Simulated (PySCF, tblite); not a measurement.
# C6H10BrNSi: geometry, infrared bands and NMR shifts

Aim: predict the infrared bands and NMR shifts of C6H10BrNSi (`[H]/N=C\C(=C/Br)C[SiH2]C=C`).

Computed with tblite 0.8.0 and PySCF 2.14.0, with density-fitted response routines of our own, on a single molecule in the gas phase. Atoms count from 0, in the outputs and in this text.

### 1 Starting geometry

19 atoms, charge 0, multiplicity 1; geometry from: force field or distance geometry start.

Bonds of the start (Å): C0–C1 1.34, C1–Si2 1.83, Si2–C3 1.90, C3–C4 1.51, C4–C5 1.49, C5–N6 1.28, C4–C7 1.35, C7–Br8 1.85, C0–H9 1.08, C0–H10 1.08, C1–H11 1.09, Si2–H12 1.49, Si2–H13 1.48, C3–H14 1.10, C3–H15 1.08, C5–H16 1.10, N6–H17 1.02, C7–H18 1.08.

### 2 Optimising the geometry with GFN2-xTB

The job: settings as JSON, then the geometry in Å.

```
{"job": {"kind": "relax", "xc": "GFN2-xTB", "basis": "xTB"}, "charge": 0, "multiplicity": 1}
C      2.995500     0.685600    -0.184100
C      2.044400     0.201500     0.627200
Si     0.975800    -1.256500     0.311700
C     -0.490100    -0.784700    -0.803500
C     -1.346700     0.350400    -0.291300
C     -2.363600     0.090000     0.761800
N     -2.632900    -1.041200     1.307400
C     -1.217500     1.584100    -0.829300
Br    -2.146900     3.130300    -0.429200
H      3.201500     0.251100    -1.149900
H      3.575200     1.550000     0.109900
H      1.873600     0.661400     1.603300
H      0.464800    -1.799200     1.602700
H      1.762200    -2.314200    -0.366800
H     -1.116600    -1.668900    -0.962400
H     -0.081000    -0.543600    -1.770400
H     -2.935000     0.960700     1.125400
H     -2.077300    -1.819600     0.940100
H     -0.495400     1.772100    -1.610000
```

Launch:

```bash
> OMP_NUM_THREADS=1 python probes_run.py task.json out
```

One launch serves the whole session: the jobs run in the order shown.

The log of the run:

```text
step      E/eV     max force
  0    -723.02811    1.681
  1    -723.10521    1.412
  2    -723.13986    0.378
  3    -723.15095    0.279
  4    -723.16372    0.275
  5    -723.17084    0.276
  6    -723.17596    0.163
  7    -723.17904    0.159
  8    -723.18231    0.154
  9    -723.18499    0.133
 10    -723.18646    0.084
 11    -723.18756    0.081
 12    -723.18885    0.109
 13    -723.19000    0.092
 14    -723.19088    0.079
 15    -723.19162    0.059
 16    -723.19236    0.062
 17    -723.19305    0.077
 18    -723.19362    0.070
 19    -723.19412    0.058
 20    -723.19465    0.060
 21    -723.19526    0.070
 22    -723.19588    0.075
 23    -723.19649    0.094
 24    -723.19708    0.099
 25    -723.19771    0.083
 26    -723.19843    0.061
 27    -723.19927    0.076
 28    -723.20020    0.085
 29    -723.20116    0.084
 30    -723.20202    0.069
 31    -723.20268    0.045
 32    -723.20318    0.055
 33    -723.20356    0.047
 34    -723.20384    0.041
 35    -723.20406    0.033
 36    -723.20429    0.036
 37    -723.20458    0.045
 38    -723.20497    0.054
 39    -723.20544    0.061
 40    -723.20590    0.052
 41    -723.20627    0.042
 42    -723.20656    0.035
 43    -723.20689    0.043
 44    -723.20731    0.054
 45    -723.20779    0.068
 46    -723.20820    0.064
 47    -723.20851    0.039
 48    -723.20876    0.045
 49    -723.20906    0.043
 50    -723.20939    0.054
 51    -723.20970    0.044
 52    -723.20992    0.037
 53    -723.21010    0.036
 54    -723.21026    0.030
 55    -723.21040    0.030
 56    -723.21053    0.030
 57    -723.21067    0.040
 58    -723.21083    0.036
 59    -723.21099    0.033
 60    -723.21115    0.036
 61    -723.21132    0.037
 62    -723.21152    0.046
 63    -723.21172    0.039
 64    -723.21189    0.032
 65    -723.21204    0.035
 66    -723.21221    0.045
 67    -723.21244    0.053
 68    -723.21263    0.038
 69    -723.21275    0.021
 70    -723.21281    0.019
 71    -723.21289    0.027
 72    -723.21300    0.033
 73    -723.21311    0.026
 74    -723.21319    0.020
 75    -723.21326    0.018
 76    -723.21332    0.026
 77    -723.21338    0.023
 78    -723.21343    0.015
 79    -723.21346    0.014
 80    -723.21349    0.013
 81    -723.21353    0.017
 82    -723.21357    0.018
 83    -723.21362    0.016
 84    -723.21365    0.017
 85    -723.21369    0.021
 86    -723.21374    0.019
 87    -723.21378    0.015
 88    -723.21382    0.011
 89    -723.21385    0.015
 90    -723.21388    0.019
 91    -723.21392    0.017
 92    -723.21397    0.014
 93    -723.21400    0.011
 94    -723.21403    0.014
 95    -723.21406    0.016
 96    -723.21409    0.012
 97    -723.21412    0.010
 98    -723.21413    0.011
 99    -723.21415    0.010
100    -723.21417    0.012
101    -723.21419    0.012
102    -723.21422    0.014
103    -723.21424    0.015
104    -723.21428    0.016
105    -723.21433    0.020
106    -723.21440    0.023
107    -723.21448    0.019
108    -723.21453    0.017
109    -723.21457    0.017
110    -723.21461    0.017
111    -723.21466    0.020
112    -723.21475    0.018
113    -723.21483    0.022
114    -723.21491    0.026
115    -723.21501    0.031
116    -723.21516    0.039
117    -723.21537    0.042
118    -723.21547    0.063
119    -723.21570    0.029
120    -723.21582    0.029
121    -723.21595    0.029
122    -723.21605    0.027
123    -723.21615    0.019
124    -723.21621    0.019
125    -723.21624    0.019
126    -723.21629    0.018
127    -723.21634    0.018
128    -723.21640    0.014
129    -723.21643    0.016
130    -723.21646    0.015
131    -723.21649    0.011
132    -723.21651    0.009
```

Step by step: (not every step is listed)

```csv
step,energy from step 0 (eV),largest force (eV/Å)
0,0.0000,1.6806
1,-0.0771,1.4123
2,-0.1118,0.3780
3,-0.1228,0.2785
4,-0.1356,0.2753
5,-0.1427,0.2755
6,-0.1479,0.1626
7,-0.1509,0.1590
8,-0.1542,0.1538
19,-0.1660,0.0581
30,-0.1739,0.0692
41,-0.1782,0.0425
52,-0.1818,0.0375
63,-0.1836,0.0386
74,-0.1851,0.0203
85,-0.1856,0.0209
96,-0.1860,0.0122
107,-0.1864,0.0194
118,-0.1874,0.0634
127,-0.1882,0.0184
128,-0.1883,0.0137
129,-0.1883,0.0158
130,-0.1884,0.0153
131,-0.1884,0.0110
132,-0.1884,0.0095
```

Distances of close pairs at the start and the end, largest changes first:

```csv
bond,before (Å),after (Å),change (Å)
C1–Si2,1.835,1.881,+0.046
C7–Br8,1.848,1.889,+0.041
C5–N6,1.284,1.258,-0.026
Si2–C3,1.901,1.927,+0.026
Si2–H12,1.491,1.466,-0.025
C4–C5,1.487,1.466,-0.021
C3–C4,1.511,1.491,-0.020
Si2–H13,1.482,1.464,-0.018
```

The end geometry stands in the next job.

### 3 Infrared spectrum with GFN2-xTB

The job: settings as JSON, then the geometry in Å.

```
{"job": {"kind": "ir", "xc": "GFN2-xTB", "basis": "xTB"}, "charge": 0, "multiplicity": 1}
C      3.020693     0.672086    -0.111405
C      1.892871     0.346020     0.501347
Si     0.949246    -1.261013     0.247739
C     -0.575106    -0.845712    -0.856213
C     -1.349118     0.304262    -0.306879
C     -2.348477     0.043168     0.733410
N     -2.593381    -1.034233     1.335653
C     -1.086203     1.541709    -0.740426
Br    -1.895736     3.122832    -0.099074
H      3.497831     0.006395    -0.812631
H      3.523346     1.612713     0.056240
H      1.467332     1.059646     1.198466
H      0.504599    -1.788118     1.541218
H      1.740133    -2.252418    -0.484199
H     -1.222125    -1.718752    -0.946478
H     -0.215720    -0.604390    -1.856638
H     -2.962133     0.892451     1.022018
H     -2.015482    -1.829502     1.066795
H     -0.342374     1.742108    -1.496404
```

The log of the run:

```text
mode    cm-1     km/mol
  1      10.4      0.37
  2      25.6      0.92
  3      52.1      0.08
  4      96.1      2.25
  5     113.8      0.20
  6     150.8      1.94
  7     164.6      4.23
  8     218.0      1.01
  9     282.2      0.51
 10     309.3      0.97
 11     339.1      0.37
 12     407.0      3.42
 13     482.8     21.10
 14     497.1     55.08
 15     566.1      5.38
 16     592.9     15.21
 17     662.0     17.89
 18     677.9     11.86
 19     689.9    102.66
 20     729.6     81.48
 21     761.8    157.49
 22     767.3    167.57
 23     807.6    132.13
 24     815.2     69.63
 25     887.6     21.85
 26     925.1     14.90
 27    1008.3      6.73
 28    1028.9     18.99
 29    1066.4     33.18
 30    1101.6      5.55
 31    1158.9     66.99
 32    1190.9     34.87
 33    1202.4    156.91
 34    1274.7      1.36
 35    1297.7     13.91
 36    1358.6     19.01
 37    1419.6      2.91
 38    1471.8      3.06
 39    1603.4     60.07
 40    1668.0     15.99
 41    1697.1    137.20
 42    2246.9    299.26
 43    2259.2    291.25
 44    2977.9     22.16
 45    2991.4     16.56
 46    3008.9     43.68
 47    3020.9     38.66
 48    3071.9     16.97
 49    3076.7     28.62
 50    3101.9     38.71
 51    3320.0     18.96
```

Which atoms move in the most intense modes:

```csv
cm⁻¹,km/mol,atoms
690,102.7,"H13 28 %, H12 27 %, C1 19 %"
762,157.5,"H13 16 %, Si2 15 %, C3 14 %, H18 13 %"
767,167.6,"H12 39 %, H13 28 %"
808,132.1,"C3 22 %, H14 20 %, H15 15 %, Si2 13 %"
1202,156.9,"H15 22 %, C3 19 %, H17 14 %, H18 12 %"
1697,137.2,"C5 56 %, N6 39 %"
2247,299.3,H12 93 %
2259,291.2,H13 93 %
```

### 4 NMR shieldings: PBE0/pcSseg-1

Same as in step 3 but for these lines:

```diff
@@ -1,2 +1,2 @@
-{"job": {"kind": "ir", "xc": "GFN2-xTB", "basis": "xTB"}, "charge": 0, "multiplicity": 1}
+{"job": {"kind": "nmr", "xc": "PBE0", "basis": "pcSseg-1"}, "charge": 0, "multiplicity": 1}
 C      3.020693     0.672086    -0.111405
```

With the program's defaults for keys left out, this is: GIAO PBE0/pcSseg-1 NMR shielding, non-relativistic, gas phase.

The log of the run:

```text
coarse grid: 74664 points
cycle   1  E = -3151.8319404647  dE = -1.746e-01  |g| = 8.389e-01  |ddm| = 4.199e+00
cycle   2  E = -3151.7677702612  dE =  6.417e-02  |g| = 8.058e-01  |ddm| = 1.319e+00
cycle   3  E = -3151.8728807150  dE = -1.051e-01  |g| = 3.556e-01  |ddm| = 1.117e+00
cycle   4  E = -3151.9014809151  dE = -2.860e-02  |g| = 8.521e-02  |ddm| = 3.838e-01
cycle   5  E = -3151.9030426620  dE = -1.562e-03  |g| = 1.928e-02  |ddm| = 1.084e-01
cycle   6  E = -3151.9031372186  dE = -9.456e-05  |g| = 7.409e-03  |ddm| = 3.107e-02
cycle   7  E = -3151.9031513388  dE = -1.412e-05  |g| = 2.000e-03  |ddm| = 7.848e-03
cycle   8  E = -3151.9031522509  dE = -9.121e-07  |g| = 7.720e-04  |ddm| = 2.276e-03
final grid: 156960 points
cycle   9  E = -3151.9030879678  dE =  7.531e-08  |g| = 1.233e-03  |ddm| = 3.311e-03
cycle  10  E = -3151.9030872713  dE =  6.966e-07  |g| = 2.082e-03  |ddm| = 2.649e-03
cycle  11  E = -3151.9030883424  dE = -1.071e-06  |g| = 1.909e-04  |ddm| = 1.705e-03
cycle  12  E = -3151.9030883518  dE = -9.429e-09  |g| = 3.170e-05  |ddm| = 2.290e-04
cycle  13  E = -3151.9030883520  dE = -2.092e-10  |g| = 1.052e-05  |ddm| = 4.350e-05
converged SCF energy = -3151.9030883520

GIAO shielding tensors (ppm)
atom      isotropic    diamagn.    paramagn.     s11        s22        s33       span
  0 C       42.279     253.006    -210.727    -82.069     45.404    163.502    245.571
  1 C       46.358     262.601    -216.243    -77.166     33.763    182.477    259.643
  2 Si     393.389     882.337    -488.948    361.710    393.452    425.005     63.295
  3 C      166.397     253.243     -86.847    152.547    165.960    180.682     28.135
  4 C       44.441     263.738    -219.297    -61.650     42.132    152.841    214.491
  5 C       19.131     246.128    -226.997    -92.090     23.740    125.743    217.833
  6 N      -90.500     326.775    -417.276   -428.596   -107.607    264.702    693.299
  7 C       52.825     251.173    -198.348    -27.626     66.890    119.210    146.835
  8 Br    2169.447    3122.608    -953.161   1541.968   2200.899   2765.475   1223.507
  9 H       25.520      30.769      -5.249     21.603     24.896     30.060      8.457
 10 H       25.207      29.299      -4.092     21.694     24.652     29.275      7.581
 11 H       25.348      33.929      -8.582     22.131     25.012     28.900      6.769
 12 H       27.296      30.998      -3.702     23.754     26.490     31.644      7.890
 13 H       27.406      30.709      -3.303     24.126     25.432     32.660      8.534
 14 H       29.839      32.800      -2.961     26.212     27.903     35.401      9.189
 15 H       29.922      33.284      -3.362     25.812     29.177     34.777      8.965
 16 H       22.737      28.977      -6.240     17.969     20.962     29.282     11.313
 17 H       20.512      37.485     -16.973      9.430     23.499     28.606     19.176
 18 H       25.211      32.645      -7.434     19.980     23.789     31.862     11.882
```

Wall time 65 s (1 thread of Arm Neoverse V1, shared host); peak memory 1 GiB.

Shifts follow as δ = σ(reference) − σ, with reference shieldings (ppm) from runs at the same level and on the same kind of geometry: 1H TMS 31.72, 13C TMS 186.9, 29Si TMS 349.2, 15N NH3 267.7, 79Br HBr 2622. The references are single molecules in the gas phase, so shifts against H2O, NH3, PH3, H3PO4 or CFCl3 are not on the usual liquid scales and can be off by tens of ppm. Atoms listed in one row are averaged.

```csv
atoms,environment,σ (ppm),δ (ppm)
C5,"carbon bonded to C, N, H",19.1,167.8
C0,"carbon bonded to C, 2 H",42.3,144.6
C4,carbon bonded to 3 C,44.4,142.5
C1,"carbon bonded to C, Si, H",46.4,140.6
C7,"carbon bonded to C, Br, H",52.8,134.1
C3,"carbon bonded to C, Si, 2 H",166.4,20.5
H17,hydrogen on a nitrogen bonded to C,20.51,11.21
H16,"hydrogen on a carbon bonded to C, N",22.74,8.98
H10,hydrogen on a carbon bonded to C,25.21,6.51
H18,"hydrogen on a carbon bonded to C, Br",25.21,6.51
H11,"hydrogen on a carbon bonded to C, Si",25.35,6.37
H9,hydrogen on a carbon bonded to C,25.52,6.20
"H12, H13",hydrogen on a silicon bonded to 2 C,27.35,4.37
"H14, H15","hydrogen on a carbon bonded to C, Si",29.88,1.84
Si2,"silicon bonded to 2 C, 2 H",393.4,-44.2
N6,"nitrogen bonded to C, H",-90.5,358.2
Br8,bromine bonded to C,2169,453
```

Charges from the same density, by scheme (e):

| atoms | Mulliken | IAO | Hirshfeld | ESP fit |
| --- | --- | --- | --- | --- |
| C0 | -0.15 | -0.27 | -0.08 | -0.38 |
| C1 | -0.49 | -0.42 | -0.14 | -0.22 |
| Si2 | 0.69 | 0.76 | 0.34 | 0.39 |
| C3 | -0.42 | -0.53 | -0.15 | -0.46 |
| C4 | -0.31 | -0.03 | -0.01 | 0.18 |
| C5 | 0.16 | 0.03 | 0.03 | 0.39 |
| N6 | -0.33 | -0.42 | -0.22 | -0.77 |
| C7 | -0.02 | -0.23 | -0.04 | -0.54 |
| Br8 | -0.10 | 0.03 | 0.00 | 0.01 |

Mayer bond orders: C0–C1 1.99, C1–Si2 0.90, Si2–C3 0.87, C3–C4 1.04, C4–C5 1.03, C5–N6 2.03, C4–C7 1.73, C7–Br8 1.08.

### 5 Outcome

| quantity | value |
| --- | --- |
| strongest single infrared mode (GFN2-xTB) | 2247 cm⁻¹, 299 km/mol |
| zero-point energy (GFN2-xTB) | 86.7 kcal/mol |
| 13C shifts against TMS (PBE0/pcSseg-1) | 167.8, 144.6, 142.5, 140.6, 134.1, 20.5 ppm |
| 1H shifts against TMS (PBE0/pcSseg-1, means over atoms taken as alike) | 11.21, 8.98, 6.51, 6.51, 6.37, 6.20, 4.37, 1.84 ppm |
| 29Si shifts against TMS (PBE0/pcSseg-1) | -44.2 ppm |
| 15N shifts against NH3 (PBE0/pcSseg-1) | 358.2 ppm |
| 79Br shifts against HBr (PBE0/pcSseg-1) | 453 ppm |

What this shows: Relaxing lowered the energy by 0.188 eV in 132 steps; the close pair that moved most is C1–Si2, from 1.835 to 1.881 Å. All 51 modes are real, so the xTB geometry is a minimum. The strongest single mode, at 2247 cm⁻¹, moves mainly H12. Unscaled tight-binding wavenumbers are off by several per cent, some by more. Its intensities can rank the bands wrongly. C7 stands next to heavy halogen, whose spin-orbit shielding this run leaves out, so the computed shift lies too far downfield, most of all for carbon beside Br or I. At PBE0/pcSseg-1: The largest span, 1224 ppm, is at Br8, where the paramagnetic term is -953 ppm. Spin-orbit coupling is left out, which matters for shieldings and couplings at and beside the heavy atoms.
